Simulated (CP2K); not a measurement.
# C2H4Ge (SMILES C#[C][GeH3]) at PM6

Aim: the energy difference between two shapes of C2H4Ge at PM6, from 2 runs. 

The calculation is run with CP2K 2026.2.

4 further runs of the same task are left out: 2 that didn't finish, 2 set aside as unsound or not needed.

## (1) The structure to begin with

C2H4Ge: 7 atoms, total charge 0, spin state singlet. SMILES: `C#[C][GeH3]`. The shape is that of a PBE0-D4/def2-TZVP optimisation.

Bond lengths: C1–C2 1.205 Å, C2–Ge3 1.899 Å, C1–H4 1.066 Å, Ge3–H5 1.533 Å, Ge3–H6 1.533 Å, Ge3–H7 1.533 Å. Angles: C1–C2–Ge3 180.0°, C2–C1–H4 180.0°, C2–Ge3–H5 108.7°, C2–Ge3–H6 108.7°, C2–Ge3–H7 108.7°, H5–Ge3–H6 110.3°, H5–Ge3–H7 110.3°, H6–Ge3–H7 110.3°.

## (2) Energy and forces at PM6

The input, molecule.xyz:

```xyz
7

C     -0.810400    -1.833500     0.129100
C     -0.318200    -0.736700     0.047700
Ge     0.458400     0.991600    -0.081000
H     -1.245800    -2.803700     0.201200
H      0.128400     1.576300    -1.459100
H     -0.127400     1.876400     1.025300
H      1.976100     0.861500     0.091000
```

The input, qs.inp:

```
&GLOBAL
   PROJECT qs
   RUN_TYPE ENERGY_FORCE
   PRINT_LEVEL MEDIUM
&END GLOBAL
&FORCE_EVAL
   METHOD QUICKSTEP
   &DFT
      &QS
         METHOD PM6
         EPS_DEFAULT 1.0E-10
         &SE
            &COULOMB
               CUTOFF [angstrom] 50
               RC_RANGE [angstrom] 0
            &END COULOMB
            &EXCHANGE
               CUTOFF [angstrom] 50
               RC_RANGE [angstrom] 0
            &END EXCHANGE
         &END SE
      &END QS
      &POISSON
         PERIODIC NONE
         POISSON_SOLVER ANALYTIC
      &END POISSON
      &SCF
         SCF_GUESS ATOMIC
         EPS_SCF 1.0E-07
         MAX_SCF 150
         ADDED_MOS 2
         &DIAGONALIZATION
            ALGORITHM STANDARD
         &END DIAGONALIZATION
         &MIXING
            METHOD DIRECT_P_MIXING
            ALPHA 0.4
         &END MIXING
      &END SCF
      &PRINT
         &MOMENTS
            PERIODIC F
            REFERENCE COM
            MAX_MOMENT 1
         &END MOMENTS
         &MO ON
            ENERGIES T
            OCCUPATION_NUMBERS T
            NDIGITS 6
            &EACH
               QS_SCF 0
            &END EACH
            ADD_LAST NUMERIC
         &END MO
         &HIRSHFELD OFF
         &END HIRSHFELD
      &END PRINT
   &END DFT
   &SUBSYS
      &CELL
         ABC 13.2 14.7 12.5
         PERIODIC NONE
      &END CELL
      &TOPOLOGY
         COORD_FILE_NAME molecule.xyz
         COORD_FILE_FORMAT XYZ
         &CENTER_COORDINATES
         &END CENTER_COORDINATES
      &END TOPOLOGY
   &END SUBSYS
   &PRINT
      &FORCES ON
      &END FORCES
   &END PRINT
&END FORCE_EVAL
```

The run is started by

```sh
$ OMP_NUM_THREADS=1 cp2k.psmp -i qs.inp -o qs.out
```

Log:

```text
CP2K| version string:                                       CP2K version 2026.2
 CP2K| Input file name                                                    qs.inp

 GLOBAL| Basis set file name                                           BASIS_SET
 GLOBAL| Potential file name                                           POTENTIAL
 GLOBAL| Coordinate file name                                       molecule.xyz
 GLOBAL| Method name                                                        CP2K
 GLOBAL| Project name                                                         qs
 GLOBAL| Run type                                                   ENERGY_FORCE
 GLOBAL| FFT library                                                       FFTW3
 GLOBAL| Diagonalization library                                       ScaLAPACK
 GLOBAL| Global print level                                               MEDIUM
 GLOBAL| Total number of message passing processes                             1
 GLOBAL| Number of threads for this process                                    1
 GLOBAL| CPU model name                                 Intel(R) Xeon(R) 6975P-C

 CELL| Volume [angstrom^3]:                                          2425.500000
 CELL| Vector a [angstrom]:      13.200     0.000     0.000   |a| =    13.200000
 CELL| Vector b [angstrom]:       0.000    14.700     0.000   |b| =    14.700000
 CELL| Vector c [angstrom]:       0.000     0.000    12.500   |c| =    12.500000
 CELL| Angle (b,c), alpha [degree]:                                    90.000000
 CELL| Angle (a,c), beta  [degree]:                                    90.000000
 CELL| Angle (a,b), gamma [degree]:                                    90.000000
 CELL| Numerically orthorhombic:                                             YES
 CELL| Periodicity                                                          NONE

 GENERATE|  Preliminary Number of Bonds generated:                             0
 GENERATE|  Achieved consistency in connectivity generation.

                                   2008 - 2015

 SEMIEMPIRICAL|                             Coulomb Integral cutoff/taper values
 SEMIEMPIRICAL| Cutoff [a.u.]                                             94.486
 SEMIEMPIRICAL| Taper  [a.u.]                                             94.486
 SEMIEMPIRICAL| Range  [a.u.]                                              0.000

 SEMIEMPIRICAL|                            Exchange Integral cutoff/taper values
 SEMIEMPIRICAL| Cutoff [a.u.]                                             94.486
 SEMIEMPIRICAL| Taper  [a.u.]                                             94.486
 SEMIEMPIRICAL| Range  [a.u.]                                              0.000

 ATOMIC KIND INFORMATION

  1. Atomic kind: C                                     Number of atoms:       2

     Orbital Basis Set                                             Carbon_STO-6G

       Number of orbital shell sets:                                           2
       Number of orbital shells:                                               2
       Number of primitive Cartesian functions:                               12
       Number of Cartesian basis functions:                                    4
       Number of spherical basis functions:                                    4
       Norm type:                                                              2

     AE Potential information for                                         Carbon
       Gaussian exponent of the core charge distribution:               3.373250
       Electronic configuration (s p d ...):                       2   2   0   0

  2. Atomic kind: Ge                                    Number of atoms:       1

     Orbital Basis Set                                          Germanium_STO-6G

       Number of orbital shell sets:                                           2
       Number of orbital shells:                                               2
       Number of primitive Cartesian functions:                               12
       Number of Cartesian basis functions:                                    4
       Number of spherical basis functions:                                    4
       Norm type:                                                              2

     AE Potential information for                                      Germanium
       Gaussian exponent of the core charge distribution:               1.343725
       Electronic configuration (s p d ...):                       2   2   0   0

  3. Atomic kind: H                                     Number of atoms:       4

     Orbital Basis Set                                           Hydrogen_STO-6G

       Number of orbital shell sets:                                           1
       Number of orbital shells:                                               1
       Number of primitive Cartesian functions:                                6
       Number of Cartesian basis functions:                                    1
       Number of spherical basis functions:                                    1
       Norm type:                                                              2

     AE Potential information for                                       Hydrogen
       Gaussian exponent of the core charge distribution:              12.500000
       Electronic configuration (s p d ...):                       1   0   0   0

 MOLECULE KIND INFORMATION

 All atoms are their own molecule, skipping detailed information

 TOTAL NUMBERS AND MAXIMUM NUMBERS

  Total number of            - Atomic kinds:                                   3
                             - Atoms:                                          7
                             - Shell sets:                                    10
                             - Shells:                                        10
                             - Primitive Cartesian functions:                 60
                             - Cartesian basis functions:                     16
                             - Spherical basis functions:                     16

  Maximum angular momentum of the orbital basis functions:                     1

 MODULE QUICKSTEP: ATOMIC COORDINATES IN ANGSTROM

   Atom Kind Element         X             Y             Z       Z(eff)     Mass
      1    1 C     6      5.424450      5.980150      6.596000   4.0000  12.0107
      2    1 C     6      5.916650      7.076950      6.514600   4.0000  12.0107
      3    2 Ge   32      6.693250      8.805250      6.385900   4.0000  72.6400
      4    3 H     1      4.989050      5.009950      6.668100   1.0000   1.0079
      5    3 H     1      6.363250      9.389950      5.007800   1.0000   1.0079
      6    3 H     1      6.107450      9.690050      7.492200   1.0000   1.0079
      7    3 H     1      8.210950      8.675150      6.557900   1.0000   1.0079

 SCF PARAMETERS         Density guess:                                    ATOMIC
                        --------------------------------------------------------
                        max_scf:                                             150
                        max_scf_history:                                       0
                        max_diis:                                              4
                        --------------------------------------------------------
                        eps_scf:                                        1.00E-07
                        eps_scf_history:                                0.00E+00
                        eps_diis:                                       1.00E-01
                        eps_eigval:                                     1.00E-05
                        --------------------------------------------------------
                        level_shift [a.u.]:                             0.000000
                        added MOs                                         2    0
                        --------------------------------------------------------
                        Mixing method:                           DIRECT_P_MIXING
                        --------------------------------------------------------
                        No outer SCF

 PW_GRID| Information for grid number                                          1
 PW_GRID| Cutoff [a.u.]                                                      1.0
 PW_GRID| spherical cutoff:                                                   NO
 PW_GRID|   Bounds   1             -6       5                Points:          12
 PW_GRID|   Bounds   2             -7       7                Points:          15
 PW_GRID|   Bounds   3             -6       5                Points:          12
 PW_GRID| Volume element (a.u.^3)   7.578         Volume (a.u.^3)     16368.0855
 PW_GRID| Grid span                                                    FULLSPACE

 POISSON| Solver                                                        ANALYTIC
 POISSON| Periodicity                                                       NONE

 Extrapolation method: initial_guess

 Number of electrons:                                                         16
 Number of occupied orbitals:                                                  8
 Number of molecular orbitals:                                                10

 Number of orbital functions:                                                 16
 Number of independent orbital functions:                                     16

 SCF WAVEFUNCTION OPTIMIZATION

  Step     Update method      Time    Convergence         Total energy    Change
  ------------------------------------------------------------------------------
     1 P_Mix/Diag. 0.40E+00    0.0     0.97835535        -9.6920995479 -9.69E+00
     2 P_Mix/Diag. 0.40E+00    0.0     0.59250270       -11.0425387485 -1.35E+00
     3 P_Mix/Diag. 0.40E+00    0.0     0.35714623       -12.0561700362 -1.01E+00
     4 P_Mix/Diag. 0.40E+00    0.0     0.21508872       -12.7383122458 -6.82E-01
     5 P_Mix/Diag. 0.40E+00    0.0     0.12952476       -13.1744519741 -4.36E-01
     6 P_Mix/Diag. 0.40E+00    0.0     0.07801900       -13.4458910202 -2.71E-01
     7 DIIS/Diag.  0.17E-02    0.0     0.04752420       -13.6123040298 -1.66E-01
     8 DIIS/Diag.  0.18E-03    0.0     0.00043053       -13.8670457258 -2.55E-01
     9 DIIS/Diag.  0.15E-03    0.0     0.00110899       -13.8670457323 -6.47E-09
    10 DIIS/Diag.  0.46E-03    0.0     0.00114411       -13.8670444881  1.24E-06
    11 DIIS/Diag.  0.12E-03    0.0     0.00020593       -13.8670457383 -1.25E-06
    12 DIIS/Diag.  0.54E-05    0.0     0.00001625       -13.8670458364 -9.80E-08
    13 DIIS/Diag.  0.25E-05    0.0     0.00001161       -13.8670458367 -3.05E-10
    14 DIIS/Diag.  0.79E-06    0.0     0.00000419       -13.8670458367 -6.89E-11
    15 DIIS/Diag.  0.14E-06    0.0     0.00000051       -13.8670458368 -8.11E-12
    16 DIIS/Diag.  0.57E-07    0.0     0.00000017       -13.8670458368 -2.10E-13
    17 DIIS/Diag.  0.28E-07    0.0     0.00000003       -13.8670458368 -3.20E-14

  *** SCF run converged in    17 steps ***

  Core-core repulsion energy [eV]:                            617.53990641293899
  Core Hamiltonian energy [eV]:                              -585.84009963279630
  Two-electron integral energy [eV]:                         -818.08262800122202
  Electronic energy [eV]:                                    -994.88141363340742

  Total energy [eV]:                                         -377.34150722046832

  Atomic reference energy [eV]:                               379.80308591489421
  Heat of formation [kcal/mol]:                                56.76535772230126

 MO| EIGENVALUES AND OCCUPATION NUMBERS
 MO|
 MO|  Index      Eigenvalue [a.u.]        Eigenvalue [eV]             Occupation
 MO|      1              -0.950013             -25.851170               2.000000
 MO|      2              -0.741164             -20.168089               2.000000
 MO|      3              -0.645366             -17.561307               2.000000
 MO|      4              -0.474053             -12.899651               2.000000
 MO|      5              -0.460883             -12.541272               2.000000
 MO|      6              -0.460882             -12.541229               2.000000
 MO|      7              -0.398520             -10.844290               2.000000
 MO|      8              -0.398520             -10.844289               2.000000
 MO|      9               0.047844               1.301902               0.000000
 MO|     10               0.063556               1.729444               0.000000
 MO| Sum:                                                              16.000000
 MO| E(Fermi):           -0.398520 a.u.        -10.844289 eV
 MO| Band gap:            0.446364 a.u.         12.146191 eV

 POPULATION ANALYSIS

  # Atom   Element   Kind        Atomic population                    Net charge
       1      C         1                 4.223116                     -0.223116
       2      C         1                 4.157792                     -0.157792
       3      Ge        2                 4.115937                     -0.115937
       4      H         3                 0.803857                      0.196143
       5      H         3                 0.899766                      0.100234
       6      H         3                 0.899765                      0.100235
       7      H         3                 0.899767                      0.100233
 # Total charge                          16.000000                      0.000000

 SE_DIPOLE| Dipole type                                             non-periodic
 SE_DIPOLE| Moment [a.u.]          -0.16216890      -0.36045284       0.02689629
 SE_DIPOLE| Moment [Debye]         -0.41219219      -0.91617966       0.06836354
 SE_DIPOLE| Derivative [a.u.]       0.00000000       0.00000000       0.00000000

 ENERGY| Total FORCE_EVAL ( QS ) energy [hartree]            -13.867045836757468

 FORCES| Atomic forces [hartree/bohr]
 FORCES|   Atom     x               y               z               |f|
 FORCES|      1 -4.06812524E-03 -9.05521834E-03  6.80910331E-04   9.95038999E-03
 FORCES|      2  7.72761423E-03  1.71415276E-02 -1.28679493E-03   1.88468520E-02
 FORCES|      3 -6.32436489E-03 -1.40484844E-02  1.04858911E-03   1.54420544E-02
 FORCES|      4  6.76833284E-03  1.50957207E-02 -1.12274895E-03   1.65816669E-02
 FORCES|      5 -4.08412127E-04 -3.29302498E-03  2.65775794E-03   4.25141050E-03
 FORCES|      6  5.29736638E-05 -3.83717490E-03 -1.83337008E-03   4.25299462E-03
 FORCES|      7 -3.74801848E-03 -2.00334568E-03 -1.44343434E-04   4.25227838E-03
 FORCES| Sum    -1.56125113E-16  5.82867088E-16 -9.71445147E-17
 FORCES| Total atomic force                                       6.11184219E-16

 MEMORY| Estimated peak process memory [MiB]                                 188

 -------------------------------------------------------------------------------
 ----                             MULTIGRID INFO                            ----
 -------------------------------------------------------------------------------
 total grid count     :           930              cutoff [a.u.]            1.00

 -------------------------------------------------------------------------------
 -                                                                             -
 -                                T I M I N G                                  -
 -                                                                             -
 -------------------------------------------------------------------------------
 SUBROUTINE                       CALLS  ASD         SELF TIME        TOTAL TIME
                                MAXIMUM       AVERAGE  MAXIMUM  AVERAGE  MAXIMUM
 CP2K                                 1  1.0    0.003    0.003    0.033    0.033
 qs_forces                            1  2.0    0.000    0.000    0.021    0.021
 qs_energies                          1  3.0    0.000    0.000    0.021    0.021
 scf_env_do_scf                       1  4.0    0.000    0.000    0.018    0.018
 scf_env_do_scf_inner_loop           17  5.0    0.001    0.001    0.018    0.018
 qs_scf_new_mos                      17  6.0    0.000    0.000    0.013    0.013
 calculate_dm_sparse                 17  7.0    0.000    0.000    0.008    0.008
 cp_dbcsr_plus_fm_fm_t               17  8.0    0.000    0.000    0.007    0.007
 qs_init_subsys                       1  2.0    0.001    0.001    0.006    0.006
 dbcsr_multiply_generic              17  9.0    0.000    0.000    0.006    0.006
 rebuild_ks_matrix                   18  6.8    0.000    0.000    0.004    0.004
 build_se_fock_matrix                18  7.8    0.000    0.000    0.004    0.004
 qs_ks_update_qs_env                 17  6.0    0.000    0.000    0.004    0.004
 make_m2s                            34 10.0    0.000    0.000    0.003    0.003
 scf_c_write_parameters               1  3.0    0.003    0.003    0.003    0.003
 -------------------------------------------------------------------------------

 -------------------------------------------------------------------------------
```

It took 0.95 s on 1 thread of Intel Xeon 6975P-C (Granite Rapids), shared host; peak memory 0.19 GiB.

[end of part 1 of 2]
